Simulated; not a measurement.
**Cd2Si: one candidate of a structure search**

Where does this trial cell of Cd2Si go when cell and atoms are let free?

Computed with an electronic-structure code (DFT PBE, scalar-relativistic, plane waves, PAW, unless a step's input says otherwise).

**1. Starting point**

It takes space group R-3m (No. 166, trigonal). Conventional cell: a = 4.469 Å, b = 4.469 Å, c = 13.547 Å, α = 90.00°, β = 90.00°, γ = 120.00°. Around Cd (site symmetry 3m) lie 3 Si at 2.68 Å and 4 Cd at 2.95 to 3.08 Å. Si (site symmetry -3m) is surrounded by 6 Cd at 2.68 Å.

Coordinates:

```cif
data_structure
_symmetry_space_group_name_H-M 'R-3m:H'
_symmetry_Int_Tables_number 166
_cell_length_a 4.4690
_cell_length_b 4.4690
_cell_length_c 13.5474
_cell_angle_alpha 90.000
_cell_angle_beta 90.000
_cell_angle_gamma 120.000
_cell_volume 234.32
loop_
_atom_site_label
_atom_site_type_symbol
_atom_site_symmetry_multiplicity
_atom_site_Wyckoff_symbol
_atom_site_fract_x
_atom_site_fract_y
_atom_site_fract_z
_atom_site_occupancy
Cd1 Cd 6 c 0.00000 0.00000 0.88639 1
Si1 Si 3 b 0.66667 0.33333 0.83333 1
```

Recipe of the guess: random cell by space group and Wyckoff sites (R-3m, No. 166). The dimensions are guesses.

**2. The guess as it stands, on a coarse mesh**

Input file input.yaml:

```yaml
crystal:
  lattice:
    - [2.23450498, 1.29009205, 4.51578689]
    - [-2.23450498, 1.29009205, 4.51578689]
    - [0.0, -2.58018411, 4.51578689]
  atoms:
    - { symbol: Cd, position: [0.88638963, 0.88638963, 0.88638963] }
    - { symbol: Cd, position: [0.11361037, 0.11361037, 0.11361037] }
    - { symbol: Si, position: [0.5, 0.5, 0.5] }
basis:
  ecutwfc: 420
kpoints:
  mp_grid: { grid: [6, 6, 6] }
hamiltonian:
  xc: pbe
scf:
  occupations: { method: gaussian, width: 0.1 }
  lower_state_search: "off"
output:
  forces: true
  stress: true
  eigenvalues: true
```

On the command line:

```bash
dft run input.yaml --threads 1 --pin off --max-ram 2560MiB --backend cpu --events-out ev --progress --plain --runs-dir out
```

The log of the run (excerpt; [...] marks lines left out):

```text
Warning: RAYON_NUM_THREADS=1 ignored (pool sized by the plan → 1); use --threads N
[...]
Pseudopotentials: kind: paw
Pseudopotential: Cd, paw, valence charge 20, recommended cutoff 420 eV (normal), Cd.paw
Pseudopotential: Si, paw, valence charge 4, recommended cutoff 420 eV (normal), Si.paw
Functional definition: PBE
[...]
Crystal: 3 atoms, lattice volume = 78.106 Å³
Basis set: ecut = 420 eV, 1527 PW (Γ), exchange–correlation on 72×72×72 points (8 copies of the dense FFT grid, shifted against one another)
Bands: 27, of which v1, the nominal top of the filled ones, is band 22 counted from 1 (21 counted from 0)
Symmetry: 12 space group operations
Space group: R-3m (ITA 166), of the structure as read, at distance tolerance 4.3e-5 Å
k-points: 32 of 216
[...]
SCF iter   1: F=—  HF=-17143.239808 eV  |F-HF|=—  |Δ(HF+E_count)|=         —  Δρ=2.67e-3  dr2=1.78e-2  ethr=1.77e-3  ⟨swp⟩=5.4  Hψ=3501  notcnv=0
[...]
SCF iter   7: F=-17143.237108 eV  HF=-17143.237108 eV  |F-HF|=2.27e-8  |Δ(HF+E_count)|=   7.91e-7  Δρ=6.19e-6  dr2=3.42e-8  ethr=2.27e-10  ⟨swp⟩=8.2  Hψ=3757  notcnv=0
[...]
SCF converged after 7 iterations
Free energy (F): -17143.237108 eV
[...]
E sigma→0 (E₀):  -17143.231203 eV
Entropy (-TS):   -0.011811 eV (-3.937 meV/atom)
Fermi energy:    8.638320 eV
[...]
--- Forces (eV/Å), atoms counted from 1 ---
  atom   1  Cd     0.00000000    -0.00000000     0.78887461
  atom   2  Cd     0.00000000     0.00000000    -0.78887461
  atom   3  Si    -0.00000000     0.00000000     0.00000000
[...]
--- Stress (GPa, compression-positive) ---
        2.625808       0.000000       0.000000
        0.000000       2.625808       0.000000
        0.000000       0.000000       0.682863
  P = ⅓ Tr σ = 1.9782 GPa (19.782 kbar)
--- Band table (eV; the first three rows and the last of 32) ---
  k-point 0: bands = ["-94.1988", "-94.1946", "-55.2580", "-55.2580", "-55.2574", "-55.2389", "-55.2389", "-55.2354", "-1.2170", "-0.6689", "-0.6689", "-0.5561", "-0.5561", "-0.1791", "0.1815", "0.2156", "0.2156", "0.2814", "0.2814", "8.0729", "8.6261", "9.2329", "9.2329", "10.8238", [...]
[...]
```

Wall time 3.4 s (1 thread of Intel Xeon Platinum 8259CL at 2.50GHz (Skylake/Cascade Lake), shared host); peak memory 0.43 GiB.

The probe gives pressure 2.0 GPa, largest force 0.79 eV/Å, gap on this mesh none (metal). A guess like this is first relaxed loosely on the coarse mesh.

**3. Rough relaxation on the coarse mesh**

input.yaml, as its differences from that of step 2:

```diff
@@ -22 +22,6 @@
   eigenvalues: true
+relax:
+  adjacent_minimum: "off"
+  f_tol: 0.04
+  max_steps: 70
+  cell: { stress_tol: 0.4 }
```

On the command line:

```bash
dft run input.yaml --threads 1 --pin off --max-ram 2560MiB --backend cpu --events-out ev --progress --plain --runs-dir out
```

The log of the run:

```text
Warning: RAYON_NUM_THREADS=1 ignored (pool sized by the plan → 1); use --threads N
Engine: dft, x86_64-unknown-linux-gnu
Pseudopotentials: kind: paw
Pseudopotential: Cd, paw, valence charge 20, recommended cutoff 420 eV (normal), Cd.paw
Pseudopotential: Si, paw, valence charge 4, recommended cutoff 420 eV (normal), Si.paw
Functional definition: PBE
  parameter kappa = 0.804
  parameter beta = 0.06672455060314922
  exchange = pbe_x(kappa = kappa, mu = beta*pi^2/3)
  correlation = pbe_c(beta = beta)
Crystal: 3 atoms, lattice volume = 78.106 Å³
Basis set: ecut = 420 eV, 1527 PW (Γ), exchange–correlation on 72×72×72 points (8 copies of the dense FFT grid, shifted against one another)
Bands: 27, of which v1, the nominal top of the filled ones, is band 22 counted from 1 (21 counted from 0)
Symmetry: 12 space group operations
Space group: R-3m (ITA 166), of the structure as read, at distance tolerance 4.3e-5 Å
k-points: 32 of 216
Non-local potential: Cd, projectors of the file, l = 0: 3, l = 1: 2, l = 2: 2, l = 3: 1
Non-local potential: Si, projectors of the file, l = 0: 2, l = 1: 2, l = 2: 2
PAW form: soft (Blöchl's): semilocal exchange-correlation on the pseudo side does not see the compensation charge
PAW one-centre angular grid: Cd, 590 points (default); XC on 64 Gauss nodes
PAW one-centre angular grid: Si, 110 points (default); XC on 64 Gauss nodes
Initial density: superposition of atomic densities (neutral atoms: chi_scale 0, normalization atom), corrected by the library's trained network
Initial wavefunctions: pseudopotential atomic-orbital guess
Functional: x = pbe(κ = 0.804, μ = 0.2195149727645171), c = pbe(β = 0.06672455060314922)
SCF iter   1: F=—  HF=-17143.239808 eV  |F-HF|=—  |Δ(HF+E_count)|=         —  Δρ=2.67e-3  dr2=1.78e-2  ethr=1.77e-3  ⟨swp⟩=5.4  Hψ=3501  notcnv=0
preconditioner: auto → LDOS  [metal: Δε(μ)=0.064 eV  Ē_g=11.210 eV  σ=0.100 eV  W_gap=0.34  n_scr=20 (ndim 8)  ℏωp=22.2 eV  f_vac=0.125  D(μ)=2.54/eV (n_scr^D=14)  β→1.0]
SCF iter   2: F=—  HF=-17143.237154 eV  |F-HF|=—  |Δ(HF+E_count)|=   2.65e-3  Δρ=1.64e-3  dr2=2.55e-3  ethr=4.06e-5  ⟨swp⟩=2.0  Hψ=1566  notcnv=0
SCF iter   3: F=—  HF=-17143.237457 eV  |F-HF|=—  |Δ(HF+E_count)|=   3.03e-4  Δρ=1.07e-3  dr2=1.46e-3  ethr=5.80e-6  ⟨swp⟩=2.0  Hψ=1292  notcnv=0
SCF iter   4: F=—  HF=-17143.237106 eV  |F-HF|=—  |Δ(HF+E_count)|=   3.51e-4  Δρ=2.68e-4  dr2=1.28e-4  ethr=3.32e-6  ⟨swp⟩=2.1  Hψ=1253  notcnv=0
SCF iter   5: F=—  HF=-17143.237090 eV  |F-HF|=—  |Δ(HF+E_count)|=   1.60e-5  Δρ=1.01e-4  dr2=7.35e-6  ethr=2.92e-7  ⟨swp⟩=2.0  Hψ=1285  notcnv=0
SCF iter   6: F=—  HF=-17143.237108 eV  |F-HF|=—  |Δ(HF+E_count)|=   1.76e-5  Δρ=2.41e-5  dr2=5.45e-7  ethr=1.67e-8  ⟨swp⟩=2.0  Hψ=1288  notcnv=0
SCF iter   7: F=-17143.237108 eV  HF=-17143.237108 eV  |F-HF|=2.27e-8  |Δ(HF+E_count)|=   7.91e-7  Δρ=6.19e-6  dr2=3.42e-8  ethr=2.27e-10  ⟨swp⟩=8.2  Hψ=3757  notcnv=0
SCF 1 converged in 7 iterations: F = -17143.237108 eV  dr2 = 3.42e-8
relax step   1: F+E_penalty+E_count = -17143.23710848 eV  Δ(F+E_penalty+E_count) = +0.000e0 eV  max|allowed force component| = 7.889e-1 eV/Å  Δτ_max = 0.0000 Å  P = +1.978 GPa  Ω = 78.106 Å³  (7 SCF iters, dr2 threshold 1.00e-7 eV, accepted)
Crystal: 3 atoms, lattice volume = 78.274 Å³
Initial density: handed on by an earlier stage of this run
Initial wavefunctions: those handed on with the density
iter 1 solved again at ethr=9.34e-5 eV; its pass at ethr=3.10e-3 eV (dr2=4.11e-2 eV) is discarded
SCF iter   1: F=—  HF=-17143.386142 eV  |F-HF|=—  |Δ(HF+E_count)|=         —  Δρ=6.70e-3  dr2=4.24e-2  ethr=9.34e-5  ⟨swp⟩=1.0  Hψ=4414  notcnv=0
preconditioner: auto → LDOS  [metal: Δε(μ)=0.055 eV  Ē_g=11.074 eV  σ=0.100 eV  W_gap=0.29  n_scr=20 (ndim 8)  ℏωp=22.2 eV  f_vac=0.100  D(μ)=1.66/eV (n_scr^D=14)  β→1.0]
SCF iter   2: F=—  HF=-17143.379735 eV  |F-HF|=—  |Δ(HF+E_count)|=   6.41e-3  Δρ=1.74e-3  dr2=1.57e-3  ethr=9.34e-5  ⟨swp⟩=2.8  Hψ=1431  notcnv=0
SCF iter   3: F=—  HF=-17143.380304 eV  |F-HF|=—  |Δ(HF+E_count)|=   5.69e-4  Δρ=1.70e-3  dr2=1.64e-3  ethr=3.57e-6  ⟨swp⟩=2.0  Hψ=1588  notcnv=0
SCF iter   4: F=—  HF=-17143.379744 eV  |F-HF|=—  |Δ(HF+E_count)|=   5.60e-4  Δρ=2.58e-4  dr2=4.51e-5  ethr=3.57e-6  ⟨swp⟩=2.1  Hψ=1535  notcnv=0
SCF iter   5: F=—  HF=-17143.379714 eV  |F-HF|=—  |Δ(HF+E_count)|=   2.93e-5  Δρ=4.19e-5  dr2=1.95e-6  ethr=1.02e-7  ⟨swp⟩=2.0  Hψ=1420  notcnv=0
SCF iter   6: F=—  HF=-17143.379714 eV  |F-HF|=—  |Δ(HF+E_count)|=   1.07e-7  Δρ=1.97e-5  dr2=3.83e-7  ethr=6.82e-10  ⟨swp⟩=7.2  Hψ=3740  notcnv=0
SCF iter   7: F=-17143.379714 eV  HF=-17143.379714 eV  |F-HF|=5.34e-9  |Δ(HF+E_count)|=   5.09e-8  Δρ=4.68e-6  dr2=2.47e-8  ethr=6.82e-10  ⟨swp⟩=4.0  Hψ=2767  notcnv=0
SCF 2 converged in 7 iterations: F = -17143.379714 eV  dr2 = 2.47e-8
relax step   2: F+E_penalty+E_count = -17143.37971424 eV  Δ(F+E_penalty+E_count) = -1.426e-1 eV  max|allowed force component| = 3.923e-1 eV/Å  Δτ_max = 0.1970 Å  P = +0.479 GPa  Ω = 78.274 Å³  energy of the carried Pulay correction = -4.545e-5 eV  (7 SCF iters, dr2 threshold 3.00e-7 eV, accepted)
Crystal: 3 atoms, lattice volume = 80.707 Å³
Basis set: ecut = 420 eV, 1563 PW (Γ), exchange–correlation on 72×72×72 points (8 copies of the dense FFT grid, shifted against one another)
iter 1 solved again at ethr=1.48e-5 eV; its pass at ethr=3.10e-3 eV (dr2=6.53e-3 eV) is discarded
SCF iter   1: F=—  HF=-17143.439010 eV  |F-HF|=—  |Δ(HF+E_count)|=         —  Δρ=2.34e-3  dr2=6.44e-3  ethr=1.48e-5  ⟨swp⟩=2.1  Hψ=4799  notcnv=0
preconditioner: auto → LDOS  [metal: Δε(μ)=0.008 eV  Ē_g=10.932 eV  σ=0.100 eV  W_gap=0.05  n_scr=20 (ndim 8)  ℏωp=21.9 eV  f_vac=0.114  D(μ)=2.11/eV (n_scr^D=14)  β→1.0]
SCF iter   2: F=—  HF=-17143.438129 eV  |F-HF|=—  |Δ(HF+E_count)|=   8.81e-4  Δρ=1.80e-3  dr2=2.26e-3  ethr=1.46e-5  ⟨swp⟩=2.0  Hψ=1302  notcnv=0
SCF iter   3: F=—  HF=-17143.437751 eV  |F-HF|=—  |Δ(HF+E_count)|=   3.78e-4  Δρ=7.93e-4  dr2=5.17e-4  ethr=5.14e-6  ⟨swp⟩=2.0  Hψ=1501  notcnv=0
SCF iter   4: F=—  HF=-17143.437627 eV  |F-HF|=—  |Δ(HF+E_count)|=   1.24e-4  Δρ=2.05e-4  dr2=6.29e-5  ethr=1.18e-6  ⟨swp⟩=2.0  Hψ=1157  notcnv=0
SCF iter   5: F=—  HF=-17143.437625 eV  |F-HF|=—  |Δ(HF+E_count)|=   1.89e-6  Δρ=8.81e-5  dr2=4.71e-6  ethr=1.43e-7  ⟨swp⟩=2.2  Hψ=1302  notcnv=0
SCF iter   6: F=-17143.437624 eV  HF=-17143.437624 eV  |F-HF|=3.73e-8  |Δ(HF+E_count)|=   1.31e-6  Δρ=1.08e-5  dr2=6.12e-8  ethr=6.82e-10  ⟨swp⟩=3.6  Hψ=3851  notcnv=0
SCF 3 converged in 6 iterations: F = -17143.437624 eV  dr2 = 6.12e-8
relax step   3: F+E_penalty+E_count = -17143.43762366 eV  Δ(F+E_penalty+E_count) = -5.791e-2 eV  max|allowed force component| = 2.204e-1 eV/Å  Δτ_max = 0.0247 Å  P = -0.346 GPa  Ω = 80.707 Å³  energy of the carried Pulay correction = -6.947e-4 eV  (6 SCF iters, dr2 threshold 3.00e-7 eV, accepted)
Crystal: 3 atoms, lattice volume = 81.069 Å³
Basis set: ecut = 420 eV, 1601 PW (Γ), exchange–correlation on 72×72×72 points (8 copies of the dense FFT grid, shifted against one another)
iter 1 solved again at ethr=2.46e-5 eV; its pass at ethr=3.10e-3 eV (dr2=1.08e-2 eV) is discarded
SCF iter   1: F=—  HF=-17143.484736 eV  |F-HF|=—  |Δ(HF+E_count)|=         —  Δρ=3.00e-3  dr2=1.11e-2  ethr=2.46e-5  ⟨swp⟩=1.4  Hψ=4973  notcnv=0
preconditioner: auto → LDOS  [insulator: Δε(μ)=0.108 eV  Ē_g=10.881 eV  σ=0.100 eV  W_gap=0.53  n_scr=20 (ndim 8)  ℏωp=21.8 eV  f_vac=0.116  D(μ)=0.74/eV (n_scr^D=2)  ε∞_Penn≈5.0  β→1.0]
SCF iter   2: F=—  HF=-17143.485277 eV  |F-HF|=—  |Δ(HF+E_count)|=   5.40e-4  Δρ=2.43e-3  dr2=8.01e-3  ethr=2.46e-5  ⟨swp⟩=2.0  Hψ=1438  notcnv=0
SCF iter   3: F=—  HF=-17143.482872 eV  |F-HF|=—  |Δ(HF+E_count)|=   2.41e-3  Δρ=5.65e-4  dr2=2.93e-4  ethr=1.82e-5  ⟨swp⟩=2.0  Hψ=1305  notcnv=0
SCF iter   4: F=—  HF=-17143.482827 eV  |F-HF|=—  |Δ(HF+E_count)|=   4.48e-5  Δρ=2.09e-4  dr2=3.35e-5  ethr=6.66e-7  ⟨swp⟩=2.2  Hψ=1543  notcnv=0
SCF iter   5: F=—  HF=-17143.482818 eV  |F-HF|=—  |Δ(HF+E_count)|=   9.08e-6  Δρ=3.05e-5  dr2=4.86e-7  ethr=7.61e-8  ⟨swp⟩=2.1  Hψ=1344  notcnv=0
SCF iter   6: F=-17143.482819 eV  HF=-17143.482819 eV  |F-HF|=3.99e-8  |Δ(HF+E_count)|=   8.16e-7  Δρ=8.08e-6  dr2=3.01e-8  ethr=6.82e-10  ⟨swp⟩=5.9  Hψ=3531  notcnv=0
SCF 4 converged in 6 iterations: F = -17143.482819 eV  dr2 = 3.01e-8
relax step   4: F+E_penalty+E_count = -17143.48281863 eV  Δ(F+E_penalty+E_count) = -4.519e-2 eV  max|allowed force component| = 4.073e-2 eV/Å  Δτ_max = 0.0661 Å  P = -0.233 GPa  Ω = 81.069 Å³  energy of the carried Pulay correction = -7.896e-4 eV  (6 SCF iters, dr2 threshold 3.00e-7 eV, accepted)
Crystal: 3 atoms, lattice volume = 80.690 Å³
Basis set: ecut = 420 eV, 1577 PW (Γ), exchange–correlation on 72×72×72 points (8 copies of the dense FFT grid, shifted against one another)
iter 1 solved again at ethr=9.78e-7 eV; its pass at ethr=3.10e-3 eV (dr2=4.30e-4 eV) is discarded
SCF iter   1: F=—  HF=-17143.483741 eV  |F-HF|=—  |Δ(HF+E_count)|=         —  Δρ=5.05e-4  dr2=4.19e-4  ethr=9.78e-7  ⟨swp⟩=2.0  Hψ=4880  notcnv=0
preconditioner: auto → LDOS  [insulator: Δε(μ)=0.125 eV  Ē_g=10.877 eV  σ=0.100 eV  W_gap=0.59  n_scr=20 (ndim 8)  ℏωp=21.9 eV  f_vac=0.116  D(μ)=0.81/eV (n_scr^D=2)  ε∞_Penn≈5.0  β→1.0]
SCF iter   2: F=—  HF=-17143.483707 eV  |F-HF|=—  |Δ(HF+E_count)|=   3.42e-5  Δρ=3.85e-4  dr2=2.31e-4  ethr=9.53e-7  ⟨swp⟩=2.0  Hψ=1307  notcnv=0
SCF iter   3: F=—  HF=-17143.483639 eV  |F-HF|=—  |Δ(HF+E_count)|=   6.83e-5  Δρ=7.43e-5  dr2=6.79e-6  ethr=5.24e-7  ⟨swp⟩=2.0  Hψ=1305  notcnv=0
SCF iter   4: F=—  HF=-17143.483636 eV  |F-HF|=—  |Δ(HF+E_count)|=   2.99e-6  Δρ=1.09e-5  dr2=1.17e-7  ethr=1.54e-8  ⟨swp⟩=2.0  Hψ=1472  notcnv=0
SCF iter   5: F=-17143.483636 eV  HF=-17143.483636 eV  |F-HF|=1.05e-8  |Δ(HF+E_count)|=   3.60e-8  Δρ=5.13e-6  dr2=1.73e-8  ethr=2.36e-10  ⟨swp⟩=5.0  Hψ=3460  notcnv=0
SCF 5 converged in 5 iterations: F = -17143.483636 eV  dr2 = 1.73e-8
relax step   5: F+E_penalty+E_count = -17143.48363561 eV  Δ(F+E_penalty+E_count) = -8.170e-4 eV  max|allowed force component| = 5.196e-3 eV/Å  Δτ_max = 0.0111 Å  P = -0.027 GPa  Ω = 80.690 Å³  energy of the carried Pulay correction = -6.901e-4 eV  (5 SCF iters, dr2 threshold 1.04e-7 eV, accepted)
Basis set: ecut = 420 eV, 1577 PW (Γ), exchange–correlation on 80×80×80 points (8 copies of the dense FFT grid, shifted against one another)
Initial wavefunctions: pseudopotential atomic-orbital guess (no wavefunctions were taken with the density)
iter 1 solved again at ethr=3.38e-8 eV; its pass at ethr=3.10e-3 eV (dr2=1.49e-5 eV) is discarded
SCF iter   1: F=—  HF=-17143.484743 eV  |F-HF|=—  |Δ(HF+E_count)|=         —  Δρ=1.29e-4  dr2=1.75e-6  ethr=3.38e-8  ⟨swp⟩=3.5  Hψ=5808  notcnv=0
preconditioner: auto → LDOS  [insulator: Δε(μ)=0.126 eV  Ē_g=10.880 eV  σ=0.100 eV  W_gap=0.59  n_scr=20 (ndim 8)  ℏωp=21.9 eV  f_vac=0.114  D(μ)=0.83/eV (n_scr^D=2)  ε∞_Penn≈5.0  β→1.0]
SCF iter   2: F=—  HF=-17143.484751 eV  |F-HF|=—  |Δ(HF+E_count)|=   8.15e-6  Δρ=2.89e-5  dr2=4.64e-7  ethr=3.98e-9  ⟨swp⟩=2.0  Hψ=1500  notcnv=0
SCF iter   3: F=—  HF=-17143.484751 eV  |F-HF|=—  |Δ(HF+E_count)|=   3.34e-8  Δρ=2.31e-5  dr2=3.22e-7  ethr=1.05e-9  ⟨swp⟩=2.0  Hψ=1562  notcnv=0
SCF iter   4: F=—  HF=-17143.484751 eV  |F-HF|=—  |Δ(HF+E_count)|=   9.25e-8  Δρ=9.36e-6  dr2=5.27e-8  ethr=7.32e-10  ⟨swp⟩=2.0  Hψ=1137  notcnv=0
SCF iter   5: F=—  HF=-17143.484751 eV  |F-HF|=—  |Δ(HF+E_count)|=   1.76e-8  Δρ=2.05e-6  dr2=2.60e-9  ethr=1.20e-10  ⟨swp⟩=2.0  Hψ=1225  notcnv=0
SCF iter   6: F=-17143.484751 eV  HF=-17143.484751 eV  |F-HF|=1.09e-11  |Δ(HF+E_count)|=  8.69e-10  Δρ=2.25e-7  dr2=2.64e-11  ethr=4.36e-12  ⟨swp⟩=4.1  Hψ=2840  notcnv=0
SCF 6 converged in 6 iterations: F = -17143.484751 eV  dr2 = 2.64e-11
relax step   6: F+E_penalty+E_count = -17143.48475133 eV  Δ(F+E_penalty+E_count) = -1.116e-3 eV  max|allowed force component| = 5.449e-3 eV/Å  Δτ_max = 0.0000 Å  P = -0.006 GPa  Ω = 80.690 Å³  stress off target by 5.10e-2 GPa  SCF on the basis re-selected at this cell (its energy is not comparable with the rows above)  (6 SCF iters)
basis re-selected at this cell: Δ(F+E_penalty+E_count) = -1.116e-3 eV, ΔP = +0.021 GPa vs the last step (what re-selecting the basis moved, of the pressure what is left beyond the Pulay correction that the steps carried, after the strain that the cell walked since its last selection, with what the two solves' SCF thresholds leave and, on support functions, any second-order correction that the steps lacked; it is no measure of the basis error at this ecutwfc). The dense FFT grid was sized anew with the basis: this SCF ran on 40×40×40 points, the steps before it on 36×36×36, so part of this shift can come from that change (see relax.cell in the input reference). This SCF's stress stands 5.10e-2 GPa from its target on what of the cell is left free (relax.cell.stress_tol is 4.00e-1 GPa) and its largest allowed force component is 5.45e-3 eV/Å (relax.f_tol is 4.00e-2 eV/Å): within both
SCF converged after 6 iterations
Free energy (F): -17143.484751 eV
Harris-Foulkes:  -17143.484751 eV  (|F-HF|=1.09e-11)
Internal energy: -17143.480586 eV  (E = F + TS)
E sigma→0 (E₀):  -17143.482669 eV
Entropy (-TS):   -0.004165 eV (-1.388 meV/atom)
Fermi energy:    8.045351 eV
--- Per-component energies (eV) ---
  E_band       = -1013.376192
  E_kinetic    = 1046.871717
  E_local      = -7891.010740  (includes V_loc(G=0)·N_el)
  E_nonlocal   = 89.812818
  E_hartree    = 3654.017668
  E_xc         = -407.768687
  E_vxc        = -488.759976  (∫ρ·V_xc dr)
  E_paw        = -8676.222607  (= ΣΔE_a)
  E_vpaw       = -1078.324843  (= ΣTr[D̂ρ^β])
  E_aug_tail   = 0.000034  (compensation charges beyond the density's cutoff)
  E_ewald      = -4959.180790
  E_smearing   = -0.004165  (= −TS)
  E_closure    = -0.000000  (closes the sum)
  Σ components = -17143.484751   (vs F -17143.484751, Δ=0.00e0)
--- Forces (eV/Å), atoms counted from 1 ---
  atom   1  Cd     0.00000000     0.00000000    -0.00544905
  atom   2  Cd    -0.00000000    -0.00000000     0.00544905
  atom   3  Si     0.00000000     0.00000000    -0.00000000
  max |Σ_I F_I| component: 9.25e-18 eV/Å
--- Stress (GPa, compression-positive) ---
        0.015854       0.000000      -0.000000
        0.000000       0.015854       0.000000
        0.000000       0.000000      -0.050968
  P = ⅓ Tr σ = -0.0064 GPa (-0.064 kbar)
--- Band table (eV; the first three rows and the last of 32) ---
  k-point 0: bands = ["-94.4070", "-94.4043", "-55.4886", "-55.4506", "-55.4497", "-55.4497", "-55.4489", "-55.4489", "-1.1221", "-0.6588", "-0.6588", "-0.5417", "-0.4556", "-0.4556", "-0.2751", "-0.1633", "-0.1633", "-0.1302", "-0.1302", "6.8260", "7.1765", "9.0639", "9.0639", "10.7551", "12.3394", "12.3394", "14.6882"]
  k-point 1: bands = ["-94.4070", "-94.4043", "-55.4882", "-55.4521", "-55.4499", "-55.4497", "-55.4488", "-55.4481", "-1.1652", "-0.6294", "-0.6176", "-0.4808", "-0.4369", "-0.3197", "-0.2189", "-0.1878", "-0.1832", "-0.1201", "-0.0526", "6.3655", "7.1687", "8.2736", "8.5872", "10.9529", "12.4592", "12.9192", "13.5148"]
  k-point 2: bands = ["-94.4069", "-94.4044", "-55.4874", "-55.4539", "-55.4501", "-55.4496", "-55.4487", "-55.4473", "-1.2335", "-0.6645", "-0.5149", "-0.4823", "-0.3994", "-0.3248", "-0.2543", "-0.1183", "-0.1012", "-0.0581", "0.7083", "4.5454", "7.0074", "7.9266", "8.9619", "10.0141", "11.2369", "12.7125", "13.9819"]
  k-point 31: bands = ["-94.4064", "-94.4049", "-55.4831", "-55.4562", "-55.4523", "-55.4523", "-55.4463", "-55.4463", "-0.9675", "-0.8855", "-0.6539", "-0.6539", "-0.6223", "-0.6223", "-0.2229", "-0.2229", "0.1211", "0.1211", "0.4609", "3.7098", "9.2449", "9.2449", "10.1205", "11.3410", "11.3410", "11.9192", "14.5956"]
--- Relaxed structure (5 steps of the walk, 5 accepted, 1 SCFs on fresh bases) ---
  F+E_penalty+E_count = -17143.48475133 eV   max|allowed force component| = 5.449e-3 eV/Å   (the final SCF, on the basis selected at the relaxed cell)
  cell:  # Å, volume = 80.6901 Å³
    - [2.1651158452707526, 1.2500302142598634, 4.9689820747712]
    - [-2.1651158452707526, 1.2500302142598634, 4.9689820747712]
    - [-3.68169118981975e-34, -2.5000604340215165, 4.968982073387133]
  atoms:
    - { symbol: Cd, position: [0.9048066547410892, 0.9048066547410892, 0.9048066547410895] }
    - { symbol: Cd, position: [0.09519334525891081, 0.09519334525891081, 0.09519334525891082] }
    - { symbol: Si, position: [0.49999999999999994, 0.49999999999999994, 0.5] }
```

It took 22 s on 1 thread of Intel Xeon Platinum 8259CL at 2.50GHz (Skylake/Cascade Lake), shared host; peak memory 0.47 GiB.

Relaxation path:

| step | E - E(step 1) (eV/cell) | largest force component (eV/Å) | pressure (GPa) | volume (Å³) |
| --- | --- | --- | --- | --- |
| 1 | 0.0000 | 0.7889 | 1.98 | 78.11 |
| 2 | -0.1426 | 0.3923 | 0.48 | 78.27 |
| 3 | -0.2005 | 0.2204 | -0.35 | 80.71 |
| 4 | -0.2457 | 0.0407 | -0.23 | 81.07 |
| 5 | -0.2465 | 0.0052 | -0.03 | 80.69 |
| 6 | -0.2476 | 0.0054 | -0.01 | 80.69 |

Step 1 is the start. Step 6 repeats the geometry before it on a plane-wave basis chosen anew for that cell, so its energy need not be comparable with the rows above.

Lengths and angles in the start's conventional setting:

|  | before | after | change |
| --- | --- | --- | --- |
| a (Å) | 4.469 | 4.330 | -3.1 % |
| b (Å) | 4.469 | 4.330 | -3.1 % |
| c (Å) | 13.547 | 14.907 | +10.0 % |
| volume (Å³/atom) | 26.04 | 26.90 | +3.3 % |
| shortest distance (Å) | 2.678 | 2.718 | +1.5 % |
| space group (0.01 Å) | R-3m | R-3m | same |

Forces and stress were held to the start's 12 operations: a distortion of lower symmetry was not tested.

(Part 1 of 2 ends here.)
